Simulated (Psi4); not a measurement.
**HI (hydrogen iodide): MP2/def2-SVP (density fitting, core potential, density fitting for correlation, sweep point 5)**

Aim: the vertical ionisation energy of HI (hydrogen iodide) at MP2/def2-SVP (density fitting, core potential, density fitting for correlation, sweep point 5), from 2 runs. Input form: a Python script.

The results are computed with Psi4 1.11.

4 further runs of the same task are left out: 4 set aside as unsound or not needed.

### 1 The system as given

The species is HI (2 atoms), meant as a singlet with charge 0. SMILES: `I`. The coordinates come from a PBE0-D4/def2-TZVP relaxation.

Bond lengths: I1–H2 1.610 Å.

### 2 A single-point energy at MP2/def2-SVP (density fitting, core potential, density fitting for correlation, sweep point 5)

File job.py:

```python
import psi4

psi4.set_memory(1600000000)
psi4.set_num_threads(1)
psi4.set_output_file('output.dat', False)

mol = psi4.geometry("""
I     -0.683900     0.245800    -0.346200
H      0.683900    -0.245800     0.346200
symmetry c1
""")

psi4.set_options({
    'basis': 'def2-SVP',
    'reference': 'rhf',
    'puream': True,
    'scf_type': 'df',
    'num_frozen_docc': 4,
    'd_convergence': 1e-06,
    'e_convergence': 1e-06,
})

result = psi4.energy("mp2", molecule=mol)
print(f'mp2 energy: {result:.10f} Eh')
```

Run with:

```console
$ python job.py
```

output.dat:

```text
[...]
    !!!  WARNING: ECP capability is in beta. Please check occupations closely.  !!!
[...]
  Running in c1 symmetry.
[...]
  Nuclear repulsion =    8.217251164594737
[...]
  Multiplicity = 1
[...]
  Nalpha       = 13
  Nbeta        = 13
[...]
    Number of basis functions: 31
[...]
   @DF-RHF iter   1:  -297.17322262226560   -3.62314e+00   1.00187e-02 DIIS/ADIIS
[...]
   @DF-RHF iter   7:  -297.23151213659025   -7.42227e-09   2.02548e-07 DIIS
[...]
    Orbital Energies [Eh]
    ---------------------
    Doubly Occupied:
       1A     -7.747234     2A     -5.603902     3A     -5.591433
       4A     -5.591433     5A     -2.300051     6A     -2.293612
       7A     -2.293612     8A     -2.281004     9A     -2.281004
      10A     -0.914968    11A     -0.531024    12A     -0.384218
      13A     -0.384218
[...]
  @DF-RHF Final Energy:  -297.23151213659025
   => Energetics <=
    Nuclear Repulsion Energy =              8.2172511645947370
    One-Electron Energy =                -534.5020901096429498
    Two-Electron Energy =                 229.0533268084579674
    Total Energy =                       -297.2315121365902542
[...]
 Multipole Moments:
 ------------------------------------------------------------------------------------
     Multipole            Electronic (a.u.)      Nuclear  (a.u.)        Total (a.u.)
 ------------------------------------------------------------------------------------
 L = 1.  Multiply by 2.5417464519 to convert [e a0] to [Debye]
 Dipole X            :          0.0000001           -0.0000000            0.0000001
 Dipole Y            :         -0.0000004           -0.0000000           -0.0000004
 Dipole Z            :         -2.1560947            2.4191337            0.2630390
 Magnitude           :                                                    0.2630390
[...]
```

The script printed:

```text
mp2 energy: -297.3600453275 Eh
```

Wall time 1.4 s (1 thread of Intel Xeon 6975P-C (Granite Rapids), shared host); peak memory 0.19 GiB.

### 3 The doublet cation, same level

File job.py:

```python
import psi4

psi4.set_memory(1600000000)
psi4.set_num_threads(1)
psi4.core.set_output_file('run.log', False)

geom = psi4.geometry("""
1 2
I     -0.683900     0.245800    -0.346200
H      0.683900    -0.245800     0.346200
symmetry c1
""")

options = {'basis': 'def2-SVP', 'reference': 'uhf', 'puream': True, 'scf_type': 'df', 'num_frozen_docc': 4, 'd_convergence': 1e-06, 'e_convergence': 1e-06, 'maxiter': 150}
psi4.set_options(options)

E, wfn = psi4.energy("mp2", molecule=geom, return_wfn=True)
print(f'mp2 energy: {E:.10f} Eh')
```

Run with:

```console
$ python job.py
```

run.log:

```text
[...]
    !!!  WARNING: ECP capability is in beta. Please check occupations closely.  !!!
[...]
  Running in c1 symmetry.
[...]
  Nuclear repulsion =    8.217251164594737
[...]
  Multiplicity = 2
[...]
  Nalpha       = 13
  Nbeta        = 12
[...]
    Number of basis functions: 31
[...]
   @DF-UHF iter   1:  -296.85989183695500   -3.30981e+00   5.44941e-03 DIIS/ADIIS
[...]
   @DF-UHF iter   9:  -296.87606521084433   -2.06098e-08   3.64385e-07 DIIS
[...]
   @S^2 Observed:                7.582259148E-01
[...]
    Orbital Energies [Eh]
    ---------------------
    Alpha Occupied:
       1A     -8.094113     2A     -5.955595     3A     -5.941431
       4A     -5.928484     5A     -2.648638     6A     -2.646307
       7A     -2.633311     8A     -2.624692     9A     -2.623166
      10A     -1.263028    11A     -0.828057    12A     -0.751762
      13A     -0.692128
    Alpha Virtual:
      14A     -0.159966    15A      0.126854    16A      0.213787
      17A      0.242102    18A      0.257036    19A      0.272251
      20A      0.274246    21A      0.279494    22A      0.292141
      23A      0.401193    24A      0.657987    25A      1.425710
[...]
  @DF-UHF Final Energy:  -296.87606521084433
   => Energetics <=
    Nuclear Repulsion Energy =              8.2172511645947370
    One-Electron Energy =                -525.8741456271031893
    Two-Electron Energy =                 220.7808292516641586
    Total Energy =                       -296.8760652108443310
  UHF NO Occupations:
  HONO-2 :   11  A 1.9993180
  HONO-1 :   12  A 1.9966735
[...]
 Multipole Moments:
 ------------------------------------------------------------------------------------
     Multipole            Electronic (a.u.)      Nuclear  (a.u.)        Total (a.u.)
 ------------------------------------------------------------------------------------
 L = 1.  Multiply by 2.5417464519 to convert [e a0] to [Debye]
 Dipole X            :         -0.0000004           -0.0000000           -0.0000004
 Dipole Y            :         -0.0000000           -0.0000000           -0.0000000
 Dipole Z            :         -1.9138646            2.4191337            0.5052691
 Magnitude           :                                                    0.5052691
[...]
```

The script printed:

```text
mp2 energy: -296.9814932692 Eh
```

It took 1.4 s on 1 thread of Intel Xeon 6975P-C (Granite Rapids), shared host; peak memory 0.19 GiB.

### 4 Results

Level: MP2/def2-SVP (density fitting, core potential, density fitting for correlation, sweep point 5), 4 core orbitals frozen.

```
                                                                  quantity          value
                                                  singlet HI: total energy  -297.36005 Eh
                           singlet HI: HOMO energy (Hartree–Fock orbitals)      -10.46 eV
                           singlet HI: LUMO energy (Hartree–Fock orbitals)        2.69 eV
                         singlet HI: HOMO–LUMO gap (Hartree–Fock orbitals)       13.15 eV
                   singlet HI: correlation energy (4 core orbitals frozen)     -128.5 mEh
                                              doublet cation: total energy  -296.98149 Eh
doublet cation: HOMO energy (Hartree–Fock orbitals) (highest over α and β)      -18.22 eV
 doublet cation: LUMO energy (Hartree–Fock orbitals) (lowest over α and β)       -8.95 eV
               doublet cation: correlation energy (4 core orbitals frozen)     -105.4 mEh
                         doublet cation: ⟨S²⟩ of the reference determinant          0.758
                        vertical ionisation energy (to the doublet cation)      10.301 eV
```

In words: Removing an electron at fixed nuclei costs 10.30 eV (994 kJ/mol).
